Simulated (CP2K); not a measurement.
# AlNH4O2 (SMILES [NH2][Al]([OH])[OH]) at PBE/TZV2P-MOLOPT-PBE-GTH (core potential)

What is the energy change on altering one bond length of AlNH4O2 at PBE/TZV2P-MOLOPT-PBE-GTH (core potential)? 

The calculation is run with CP2K 2026.2.

### 1 The molecule

The species is AlNH4O2 (8 atoms), meant as a singlet with charge 0. SMILES: `[NH2][Al]([OH])[OH]`. The coordinates come from a PBE0-D4/def2-TZVP relaxation. This is one conformer, not always the lowest.

Bond lengths: N1–Al2 1.760 Å, Al2–O3 1.695 Å, Al2–O4 1.692 Å, N1–H5 1.005 Å, N1–H6 1.006 Å, O3–H7 0.954 Å, O4–H8 0.955 Å. Angles: N1–Al2–O3 123.6°, N1–Al2–O4 117.6°, O3–Al2–O4 118.8°, Al2–N1–H5 126.0°, Al2–N1–H6 123.5°, Al2–O3–H7 124.8°, Al2–O4–H8 122.2°, H5–N1–H6 110.5°.

### 2 The energy at PBE/TZV2P-MOLOPT-PBE-GTH (core potential)

The input, mol.inp:

```
&GLOBAL
  PROJECT mol
  RUN_TYPE ENERGY
  PRINT_LEVEL MEDIUM
&END GLOBAL

&FORCE_EVAL
  METHOD QS
  &DFT
    BASIS_SET_FILE_NAME BASIS_MOLOPT_UZH
    POTENTIAL_FILE_NAME POTENTIAL_UZH
    CHARGE 0
    MULTIPLICITY 1
    &QS
      METHOD GPW
      EPS_DEFAULT 1.0E-10
    &END QS
    &MGRID
      CUTOFF 400
      REL_CUTOFF 50
      NGRIDS 4
    &END MGRID
    &POISSON
      PERIODIC NONE
      POISSON_SOLVER MULTIPOLE
    &END POISSON
    &SCF
      SCF_GUESS ATOMIC
      EPS_SCF 1.0E-06
      MAX_SCF 30
      &OT ON
        MINIMIZER CG
        PRECONDITIONER FULL_SINGLE_INVERSE
      &END OT
      &OUTER_SCF
        EPS_SCF 1.0E-06
        MAX_SCF 5
      &END OUTER_SCF
    &END SCF
    &XC
      &XC_FUNCTIONAL PBE
      &END XC_FUNCTIONAL
    &END XC
    &PRINT
      &MOMENTS
        PERIODIC F
        REFERENCE COM
        MAX_MOMENT 1
      &END MOMENTS
      &MO_CUBES
        NLUMO 3
        NHOMO -1
        WRITE_CUBE F
      &END MO_CUBES
      &HIRSHFELD OFF
      &END HIRSHFELD
    &END PRINT
  &END DFT
  &SUBSYS
    &CELL
      ABC [angstrom] 10.7 11.6 8.2
      PERIODIC NONE
    &END CELL
    &COORD
      N     -0.453400     1.370900     0.159000
      Al     0.021900    -0.314300    -0.015200
      O      1.569400    -0.806100    -0.500900
      O     -1.140100    -1.496100     0.324200
      H      0.132800     2.170000    -0.009000
      H     -1.372600     1.662000     0.447700
      H      2.287000    -0.213800    -0.712700
      H     -0.952800    -2.429800     0.251200
    &END COORD
    &TOPOLOGY
      &CENTER_COORDINATES
      &END CENTER_COORDINATES
    &END TOPOLOGY
    &KIND N
      BASIS_SET TZV2P-MOLOPT-PBE-GTH-q5
      POTENTIAL GTH-PBE-q5
    &END KIND
    &KIND Al
      BASIS_SET TZV2P-MOLOPT-PBE-GTH-q3
      POTENTIAL GTH-PBE-q3
    &END KIND
    &KIND O
      BASIS_SET TZV2P-MOLOPT-PBE-GTH-q6
      POTENTIAL GTH-PBE-q6
    &END KIND
    &KIND H
      BASIS_SET TZV2P-MOLOPT-PBE-GTH-q1
      POTENTIAL GTH-PBE-q1
    &END KIND
  &END SUBSYS
&END FORCE_EVAL
```

Started as:

```console
$ OMP_NUM_THREADS=1 cp2k.psmp -i mol.inp > mol.out 2>&1
```

The program printed, cut to the lines that bear on the results:

```text
CP2K| version string:                                       CP2K version 2026.2
[...]
 GLOBAL| Method name                                                        CP2K
[...]
 GLOBAL| Run type                                                         ENERGY
[...]
 DFT| Spin restricted Kohn-Sham (RKS) calculation                            RKS
 DFT| Multiplicity                                                             1
[...]
 DFT| Charge                                                                   0
[...]
 FUNCTIONAL| PBE:
 QS| Method:                                                                 GPW
[...]
 QS| Density cutoff [a.u.]:                                                200.0
[...]
 QS| Relative density cutoff [a.u.]:                                        25.0
[...]
                             - Atoms:                                          8
[...]
                             - Spherical basis functions:                    172
[...]
 Number of electrons:                                                         24
[...]
     1 OT CG       0.80E-01    2.0     0.10296268       -43.5773174089 -4.36E+01
[...]
     5 OT CG       0.14E+00    2.5     0.00000057       -46.5664800473 -2.40E-10
  *** SCF run converged in     5 steps ***
[...]
  Overlap energy of the core charge distribution:               0.00000032213250
  Self energy of the core charge distribution:               -119.19783282391356
  Core Hamiltonian energy:                                     34.55104198629024
  Hartree energy:                                              49.97828438668353
  Exchange-correlation energy:                                -11.89797391849574
  Total energy:                                               -46.56648004730302
[...]
                     Mulliken Population Analysis
 #  Atom  Element  Kind  Atomic population                           Net charge
       1     N        1          5.430948                             -0.430948
       2     Al       2          1.913611                              1.086389
       3     O        3          6.517241                             -0.517241
       4     O        3          6.511859                             -0.511859
       5     H        4          0.940820                              0.059180
       6     H        4          0.931726                              0.068274
       7     H        4          0.878371                              0.121629
       8     H        4          0.875423                              0.124577
 # Total charge                             24.000000                 -0.000000
[...]
  Dipole moment [Debye]
    X=  0.8834767E+00 Y=  0.1290202E+01 Z= -0.2547876E+00  Total=      1.5843198
[...]
 HOMO - LUMO gap [eV] :    4.908537
 ENERGY| Total FORCE_EVAL ( QS ) energy [hartree]            -46.566480047303024
[...]
```

It took 2.1 min on 1 thread of Intel Xeon at 2.70GHz, shared host; peak memory 0.84 GiB.

### 3 The distorted shape, same level

The input, gas.inp:

```
&global
    project gas
    run_type ENERGY
    print_level MEDIUM
&end global
&force_eval
    method QS
    &dft
        basis_set_file_name BASIS_MOLOPT_UZH
        potential_file_name POTENTIAL_UZH
        &qs
            method GPW
            eps_default 1.0E-10
        &end qs
        &mgrid
            cutoff 400
            rel_cutoff 50
            ngrids 4
        &end mgrid
        &poisson
            periodic NONE
            poisson_solver MULTIPOLE
        &end poisson
        &scf
            scf_guess ATOMIC
            eps_scf 1.0E-06
            max_scf 80
            added_mos 3
            &diagonalization
                algorithm STANDARD
            &end diagonalization
            &mixing
                method BROYDEN_MIXING
                alpha 0.3
                nbuffer 8
            &end mixing
        &end scf
        &xc
            &xc_functional PBE
            &end xc_functional
        &end xc
        &print
            &moments
                periodic F
                reference COM
                max_moment 1
            &end moments
            &mo ON
                energies T
                occupation_numbers T
                ndigits 6
                &each
                    qs_scf 0
                &end each
                add_last NUMERIC
            &end mo
            &hirshfeld OFF
            &end hirshfeld
        &end print
    &end dft
    &subsys
        &cell
            abc 11.1 11.6 8.3
            periodic NONE
        &end cell
        &coord
            N     -0.917641     1.518437     0.304707
            Al    -0.442341    -0.166763     0.130507
            O      1.569400    -0.806100    -0.500900
            O     -1.604341    -1.348563     0.469907
            H     -0.331441     2.317537     0.136707
            H     -1.836841     1.809537     0.593407
            H      2.287000    -0.213800    -0.712700
            H     -1.417041    -2.282263     0.396907
        &end coord
        &topology
            &center_coordinates
            &end center_coordinates
        &end topology
        &kind N
            basis_set TZV2P-MOLOPT-PBE-GTH-q5
            potential GTH-PBE-q5
        &end kind
        &kind Al
            basis_set TZV2P-MOLOPT-PBE-GTH-q3
            potential GTH-PBE-q3
        &end kind
        &kind O
            basis_set TZV2P-MOLOPT-PBE-GTH-q6
            potential GTH-PBE-q6
        &end kind
        &kind H
            basis_set TZV2P-MOLOPT-PBE-GTH-q1
            potential GTH-PBE-q1
        &end kind
    &end subsys
&end force_eval
```

Started as:

```console
$ OMP_NUM_THREADS=1 cp2k.psmp -i gas.inp -o gas.out
```

The program printed, cut to the lines that bear on the results:

```text
CP2K| version string:                                       CP2K version 2026.2
[...]
 GLOBAL| Method name                                                        CP2K
[...]
 GLOBAL| Run type                                                         ENERGY
[...]
 DFT| Spin restricted Kohn-Sham (RKS) calculation                            RKS
 DFT| Multiplicity                                                             1
[...]
 DFT| Charge                                                                   0
[...]
 FUNCTIONAL| PBE:
 QS| Method:                                                                 GPW
[...]
 QS| Density cutoff [a.u.]:                                                200.0
[...]
 QS| Relative density cutoff [a.u.]:                                        25.0
[...]
                             - Atoms:                                          8
[...]
                             - Spherical basis functions:                    172
[...]
 Number of electrons:                                                         24
[...]
     1 NoMix/Diag. 0.30E+00    2.3     1.82089674       -46.0080441831 -4.60E+01
[...]
    24 Broy./Diag. 0.30E+00    2.9     0.00000097       -46.5110589522 -3.78E-07
  *** SCF run converged in    24 steps ***
[...]
  Overlap energy of the core charge distribution:               0.00000031988365
  Self energy of the core charge distribution:               -119.19783282391356
  Core Hamiltonian energy:                                     34.20683344849019
  Hartree energy:                                              50.26694554543514
  Exchange-correlation energy:                                -11.78700544211545
  Total energy:                                               -46.51105895222003
[...]
  Dipole moment [Debye]
    X= -0.1012494E+01 Y=  0.1673027E+01 Z=  0.3527926E+00  Total=      1.9871147
 ENERGY| Total FORCE_EVAL ( QS ) energy [hartree]            -46.511058952220026
[...]
```

Wall time 74 s (1 thread of Intel Xeon at 2.70GHz, shared host); peak memory 1.5 GiB.

### 4 Summary of results

Level: PBE/TZV2P-MOLOPT-PBE-GTH (core potential).

```
                                                          quantity         value
                                         first shape: total energy  -46.56648 Eh
                                        first shape: dipole moment        1.58 D
                                          first shape: HOMO energy      -5.94 eV
                                          first shape: LUMO energy      -1.03 eV
                                        first shape: HOMO–LUMO gap       4.91 eV
                                     distorted shape: total energy  -46.51106 Eh
                                    distorted shape: dipole moment        1.99 D
                                      distorted shape: HOMO energy      -5.86 eV
                                      distorted shape: LUMO energy      -2.01 eV
                                    distorted shape: HOMO–LUMO gap       3.85 eV
energy change with the Al2–O3 bond stretched from 1.695 to 2.203 Å      1.508 eV
```

With the Al2–O3 bond stretched from 1.695 to 2.203 Å the energy rises by 1.51 eV (146 kJ/mol). The first shape isn't relaxed at this level, so the change isn't measured from a minimum.
